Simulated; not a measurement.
# Two self-consistent states of MnAuF6

Aim: solve MnAuF6 (a cell made from a known one by substitution) from each of its saved states, at one geometry and mesh, and see which is lowest and how they differ.

Method: DFT, PBEsol, with U_eff = 1.26 eV on Mn d, plane waves, PAW.

### Step 1. Geometry

Cell: a = 4.924 Å, b = 4.924 Å, c = 5.556 Å, α = 61.60°, β = 119.37°, γ = 119.54°. Nearest neighbours (Å): F1: 1 Au at 1.73, 1 Mn at 2.18; F2: 1 Au at 1.79, 1 Mn at 1.96; F3: 1 Au at 1.84; F4: 1 Au at 1.90, 1 Mn at 2.15; F5: 1 Au at 1.68, 1 Mn at 2.23; F6: 1 Au at 1.76, 1 Mn at 2.05; Mn7: 6 F at 1.96 to 2.32; Au8: 6 F at 1.68 to 1.90.

The coordinates stand in the input below.

The states: A, Mn7 up (collinear spin); B, Mn7 up (collinear spin). Each run reads its own saved solution as saved_state.

### Step 2. Run from state A

input.yaml

```yaml
crystal:
  lattice:
    - [4.922287, 0.020262, -0.144884]
    - [-2.443596, 4.273906, 0.101614]
    - [-2.593281, 1.449963, 4.69429]
  atoms:
    - { symbol: F, position: [0.258685, 0.101317, 0.816253] }
    - { symbol: F, position: [0.905189, 0.369551, 0.782741] }
    - { symbol: F, position: [0.629201, 0.789782, 0.791622] }
    - { symbol: F, position: [0.76254, 0.914686, 0.22357] }
    - { symbol: F, position: [0.071417, 0.644329, 0.181729] }
    - { symbol: F, position: [0.378452, 0.237076, 0.2424] }
    - { symbol: Mn, position: [0.510142, 0.493185, 0.507995] }
    - { symbol: Au, position: [0.027433, 0.014558, 0.014812] }
kpoints:
  mp_grid: { grid: [5, 5, 4], shift: [0.0, 0.0, 0.5] }
magnetization:
  spin_polarized: true
scf:
  occupations: { method: fermi_dirac }
  lower_state_search: "off"
  max_iter: 200
hamiltonian:
  pseudopotentials: { kind: paw }
  xc: pbesol
  hubbard:
    projectors: all-electron-ortho-atomic
    sites: [{ species: Mn, l: d, u_eff: 1.26 }]
    double_counting: amf
basis:
  ecutwfc: 420
  fft_grid_basis: typed
output:
  forces: true
  stress: true
  eigenvalues: true
  bader: true
  populations: true
  elf: true
  write_potential: true
  volumetric_format: npy
  dos:
    e_range: [-12, 8]
    de: 0.05
    projected: { site_lists: { Au: [Au], F: [F], Mn: [Mn] } }
checkpoint:
  read: saved_state
```

Output, cut to the lines that bear on the results:

```text
Warning: checkpoint.read: basis.xc_grid differs: saved 1, current 2 (points along each axis for each point of the dense box; where the key is left out runs that use forces, runs that use the stress, dielectric runs by a finite field, finite-displacement phonons, runs of [...]
Warning: RAYON_NUM_THREADS=1 ignored (pool sized by the plan → 1); use --threads N
F: projections on atomic orbitals take those of the free atom [He] 2s2 2p5, of charge +0.00 (hamiltonian.pseudopotentials.projection_atoms); the dataset's partial waves leave at most 1.6e-8 of an orbital's norm unspanned inside its sphere
Mn: projections on atomic orbitals take those of the free atom [Ne] 3s2 3p6 3d5 4s2, of charge +0.00 (hamiltonian.pseudopotentials.projection_atoms); the dataset's partial waves leave at most 9.0e-7 of an orbital's norm unspanned inside its sphere
Au: projections on atomic orbitals take those of the free atom [Kr 4d10 4f14] 5s2 5p6 5d10 6s1, of charge +0.00 (hamiltonian.pseudopotentials.projection_atoms); the dataset's partial waves leave at most 9.9e-5 of an orbital's norm unspanned inside its sphere
band count auto-derived: 49 (N_el = 76.0; filled up to band 38; 46 by the electrons, moments and atoms)
[...]
Pseudopotentials: kind: paw
Pseudopotential: F, paw, valence charge 7, recommended cutoff 420 eV (normal), F.paw
Pseudopotential: Mn, paw, valence charge 15, recommended cutoff 420 eV (normal), Mn.paw
Pseudopotential: Au, paw, valence charge 19, recommended cutoff 420 eV (normal), Au.paw
Functional definition: PBEsol
[...]
Crystal: 8 atoms, lattice volume = 97.165 Å³
[...]
Fermi energy:    8.959509 eV
[...]
DFT+U double counting: amf (around mean field; hamiltonian.hubbard.double_counting)
--- Forces (eV/Å), atoms counted from 1 ---
  atom   1  F      8.81498879     0.95429618    -6.60479974
  atom   2  F     -1.96329440     4.40769056    -2.80872319
  atom   3  F     -1.76076929    -4.15109924    -3.76489613
  atom   4  F     -3.14587626    -0.53090896     2.89977075
  atom   5  F      5.59773141    -8.92758729     6.74108936
  atom   6  F      3.21924006     6.70292746     5.69191289
  atom   7  Mn    -0.64613740     0.48798067    -0.20929562
  atom   8  Au   -10.11588317     1.05669458    -1.94506447
[...]
--- Stress (GPa, compression-positive) ---
       46.363512      -3.655930       3.833590
       -3.655932      49.701063      -2.141513
        3.833590      -2.141518      40.897367
  P = ⅓ Tr σ = 45.6540 GPa (456.540 kbar)
--- Band table (eV; the first three rows and the last of 100) ---
[...]
Occupation matrices written to <dir>
--- Löwdin populations: 8 sites ---
  site symbol       q [e]    m [muB]
     0      F      7.5196    -0.0629
     1      F      7.4992     0.0395
     2      F      7.5503    -0.0549
     3      F      7.5617    -0.0312
     4      F      7.4607     0.0120
     5      F      7.5212    -0.0337
     6     Mn     13.6825     4.4949
     7     Au     16.8212    -0.3352
  spilling = 0.005048 (of n_electrons = 76.000000)
--- Bader charges: 8 sites ---
  site symbol  charge [e]  shift [e]    m [muB]
     0      F     -0.6039     0.0065    -0.0371
     1      F     -0.6164     0.0071     0.0537
     2      F     -0.6250     0.0043    -0.0364
     3      F     -0.6427     0.0031    -0.0174
     4      F     -0.5724     0.0086     0.0318
     5      F     -0.6159     0.0065    -0.0131
     6     Mn      1.5537     0.0008     4.4048
     7     Au      2.1226     0.0354    -0.3480
  estimated error of the sums over rays = 2.9e-4 e
```

Run time: 2.1 min. Hardware: 1 thread of an Arm CPU, shared host; peak memory 0.66 GiB.

### Step 3. State A: levels and charges

Counts of states in windows (eV from the Fermi level; tetrahedra), total and projected:

| from | to | total | up | down | Au d | F p | Mn d |
| --- | --- | --- | --- | --- | --- | --- | --- |
| -8.0 | -7.0 | 4.67 | 2.43 | 2.24 | 0.05 | 4.35 | 0.14 |
| -7.0 | -6.0 | 8.62 | 4.20 | 4.42 | 0.08 | 8.24 | 0.19 |
| -6.0 | -5.0 | 6.07 | 3.02 | 3.06 | 0.08 | 5.81 | 0.14 |
| -5.0 | -4.0 | 1.13 | 0.85 | 0.28 | 0.45 | 0.50 | 0.15 |
| -4.0 | -3.0 | 4.86 | 2.15 | 2.72 | 1.96 | 2.54 | 0.28 |
| -3.0 | -2.0 | 3.06 | 3.06 | 0.00 | 0.12 | 0.38 | 2.53 |
| -2.0 | -1.0 | 1.94 | 1.94 | 0.00 | 0.09 | 0.34 | 1.44 |
| -1.0 | 0.0 | 0.99 | 0.00 | 0.99 | 0.41 | 0.35 | 0.15 |
| 0.0 | 1.0 | 2.57 | 1.56 | 1.01 | 1.12 | 0.99 | 0.21 |
| 1.0 | 2.0 | 3.46 | 0.44 | 3.02 | 0.25 | 0.35 | 2.81 |
| 2.0 | 3.0 | 2.15 | 0.14 | 2.01 | 0.08 | 0.26 | 1.59 |
| 3.0 | 4.0 | 0.59 | 0.39 | 0.20 | 0.01 | 0.06 | 0.01 |
| 4.0 | 5.0 | 0.92 | 0.47 | 0.45 | 0.02 | 0.11 | 0.01 |

By element, from the tables in the log (a charge is positive for electrons lost): Löwdin charges also hold the electrons that the projection spills.

| element | atoms | Bader charge (e) | Bader volume (Å³) | Löwdin charge (e) | Bader moment, size (μB) |
| --- | --- | --- | --- | --- | --- |
| F | 6 | -0.64 to -0.57 | 12.3 to 13.3 | -0.56 to -0.46 | 0.01 to 0.05 |
| Mn | 1 | +1.55 | 10.9 | +1.32 | 4.40 |
| Au | 1 | +2.12 | 9.9 | +2.18 | 0.35 |

Löwdin charges rest on a small set of atomic orbitals that misses 0.5 % of the electrons, so they need not add up to the cell's charge and can differ from Bader's even in sign.

Eigenvalues of the corrected shells' occupation matrices:

| atom | shell | spin | eigenvalues |
| --- | --- | --- | --- |
| Mn7 | d | up | 0.95 0.96 1.00 1.00 1.00 |
| Mn7 | d | down | 0.04 0.05 0.05 0.13 0.15 |

The main site moments: Mn7 up.

### Step 4. State B: the run

input.yaml

```yaml
crystal:
  lattice:
    - [4.922287, 0.020262, -0.144884]
    - [-2.443596, 4.273906, 0.101614]
    - [-2.593281, 1.449963, 4.69429]
  atoms:
    - { symbol: F, position: [0.258685, 0.101317, 0.816253], spin: 0.6 }
    - { symbol: F, position: [0.905189, 0.369551, 0.782741], spin: 0.6 }
    - { symbol: F, position: [0.629201, 0.789782, 0.791622], spin: 0.6 }
    - { symbol: F, position: [0.76254, 0.914686, 0.22357], spin: 0.6 }
    - { symbol: F, position: [0.071417, 0.644329, 0.181729], spin: 0.6 }
    - { symbol: F, position: [0.378452, 0.237076, 0.2424], spin: 0.6 }
    - { symbol: Mn, position: [0.510142, 0.493185, 0.507995], spin: 0.08 }
    - { symbol: Au, position: [0.027433, 0.014558, 0.014812], spin: 0.6 }
kpoints:
  mp_grid: { grid: [5, 5, 4], shift: [0.0, 0.0, 0.5] }
magnetization:
  spin_polarized: true
scf:
  occupations: { method: fermi_dirac }
  lower_state_search: "off"
  max_iter: 200
hamiltonian:
  pseudopotentials: { kind: paw }
  xc: pbesol
  hubbard:
    projectors: all-electron-ortho-atomic
    sites: [{ species: Mn, l: d, u_eff: 1.26 }]
    double_counting: amf
basis:
  ecutwfc: 420
  fft_grid_basis: typed
output:
  forces: true
  stress: true
  eigenvalues: true
  populations: true
  elf: true
  write_potential: true
  volumetric_format: npy
  dos:
    e_range: [-12, 8]
    de: 0.05
    projected: { site_lists: { Au: [Au], F: [F], Mn: [Mn] } }
checkpoint:
  read: saved_state
```

Output, cut to the lines that bear on the results:

```text
Warning: checkpoint.read: basis.xc_grid differs: saved 1, current 2 (points along each axis for each point of the dense box; where the key is left out runs that use forces, runs that use the stress, dielectric runs by a finite field, finite-displacement phonons, runs of [...]
Warning: RAYON_NUM_THREADS=1 ignored (pool sized by the plan → 1); use --threads N
F: projections on atomic orbitals take those of the free atom [He] 2s2 2p5, of charge +0.00 (hamiltonian.pseudopotentials.projection_atoms); the dataset's partial waves leave at most 1.6e-8 of an orbital's norm unspanned inside its sphere
Mn: projections on atomic orbitals take those of the free atom [Ne] 3s2 3p6 3d5 4s2, of charge +0.00 (hamiltonian.pseudopotentials.projection_atoms); the dataset's partial waves leave at most 9.0e-7 of an orbital's norm unspanned inside its sphere
[...]
--- Forces (eV/Å), atoms counted from 1 ---
  atom   1  F      8.32837838     0.92663966    -6.31331200
  atom   2  F     -2.13126408     4.53899412    -2.97145424
  atom   3  F     -1.50731842    -4.14430289    -3.74752424
  atom   4  F     -2.71953848    -0.61487553     2.69787221
  atom   5  F      5.76186492    -8.96608291     6.87270320
  atom   6  F      3.04551636     6.77618680     5.70002998
  atom   7  Mn    -0.66165096     0.31747668    -0.29496346
  atom   8  Au   -10.11597320     1.16597186    -1.94339759
[...]
--- Stress (GPa, compression-positive) ---
       41.463838      -3.816194       4.933801
       -3.816323      47.576886      -2.650034
        4.933926      -2.650045      36.887763
  P = ⅓ Tr σ = 41.9762 GPa (419.762 kbar)
--- Band table (eV; the first three rows and the last of 100) ---
[...]
Occupation matrices written to <dir>
--- Löwdin populations: 8 sites ---
  site symbol       q [e]    m [muB]
     0      F      7.4950     0.0339
     1      F      7.4833    -0.0020
     2      F      7.5337     0.0473
     3      F      7.5361     0.0280
     4      F      7.4505     0.0083
     5      F      7.4938     0.0549
     6     Mn     13.8356     1.3366
     7     Au     16.7963     0.1669
  spilling = 0.004945 (of n_electrons = 76.000000)
```

Wall time 2.1 min (1 thread of an Arm CPU, shared host); peak memory 0.66 GiB.

### Step 5. What state B looks like

Counts of states in windows (eV from the Fermi level; tetrahedra), total and projected:

| from | to | total | up | down | Au d | F p | Mn d |
| --- | --- | --- | --- | --- | --- | --- | --- |
| -8.0 | -7.0 | 4.04 | 2.02 | 2.02 | 0.05 | 3.78 | 0.09 |
| -7.0 | -6.0 | 8.96 | 4.52 | 4.43 | 0.08 | 8.57 | 0.18 |
| -6.0 | -5.0 | 7.26 | 3.49 | 3.77 | 0.08 | 6.99 | 0.12 |
| -5.0 | -4.0 | 0.26 | 0.22 | 0.04 | 0.11 | 0.13 | 0.02 |
| -4.0 | -3.0 | 5.74 | 2.78 | 2.96 | 2.33 | 3.10 | 0.19 |
| -3.0 | -2.0 | 0.32 | 0.32 | 0.00 | 0.01 | 0.02 | 0.28 |
| -2.0 | -1.0 | 3.79 | 2.68 | 1.11 | 0.11 | 0.36 | 3.28 |
| -1.0 | 0.0 | 1.87 | 0.96 | 0.90 | 0.35 | 0.33 | 1.09 |
| 0.0 | 1.0 | 3.60 | 1.61 | 1.98 | 1.13 | 1.06 | 1.15 |
| 1.0 | 2.0 | 3.83 | 1.42 | 2.41 | 0.30 | 0.55 | 2.91 |
| 2.0 | 3.0 | 0.67 | 0.06 | 0.61 | 0.07 | 0.12 | 0.38 |
| 3.0 | 4.0 | 0.43 | 0.24 | 0.19 | 0.00 | 0.04 | 0.00 |
| 4.0 | 5.0 | 1.03 | 0.58 | 0.45 | 0.01 | 0.11 | 0.01 |

Gathered by element (positive charge: electrons given up): Löwdin charges also hold the electrons that the projection spills.

| element | atoms | Löwdin charge (e) | sphere moment, size (μB) |
| --- | --- | --- | --- |
| F | 6 | -0.54 to -0.45 | 0.00 to 0.04 |
| Mn | 1 | +1.16 | 1.10 |
| Au | 1 | +2.20 | 0.13 |

The Löwdin projection spills 0.5 % of the electrons and depends on the orbitals chosen; where it disagrees with Bader's partition, neither is an observable.

Eigenvalues of the corrected shells' occupation matrices:

| atom | shell | spin | eigenvalues |
| --- | --- | --- | --- |
| Mn7 | d | up | 0.09 0.37 0.94 1.00 1.00 |
| Mn7 | d | down | 0.04 0.07 0.10 0.87 0.99 |

The main site moments: Mn7 up.

### Step 6. Results

| state | free energy (meV/atom) | largest site moment (μB) | size of the net moment (μB/cell) | gap (eV) | pressure (GPa) | largest force (eV/Å) | SCF cycles |
| --- | --- | --- | --- | --- | --- | --- | --- |
| A | 0.0 | 3.82 | 4.04 | half-metal | 45.7 | 12.51 | 9 |
| B | 154.6 | 1.10 | 1.68 | metal | 42.0 | 12.68 | 18 |

State A lies lowest, 154.6 meV per atom under state B. They differ in kind: A is a half-metal, B is a metal. Spin-orbit coupling, left out here, can change that for 5d elements. The atoms are far from rest (forces to 12.7 eV/Å), so order and character hold for this geometry alone. At the same volume their pressures differ by 3.7 GPa, the state with the larger moments having the higher pressure, so it wants the larger volume. Every run converged, so convergence alone does not show that a state is the lowest.

Caveats: the k mesh is coarse for a cell without a gap; atoms or cell far from equilibrium.
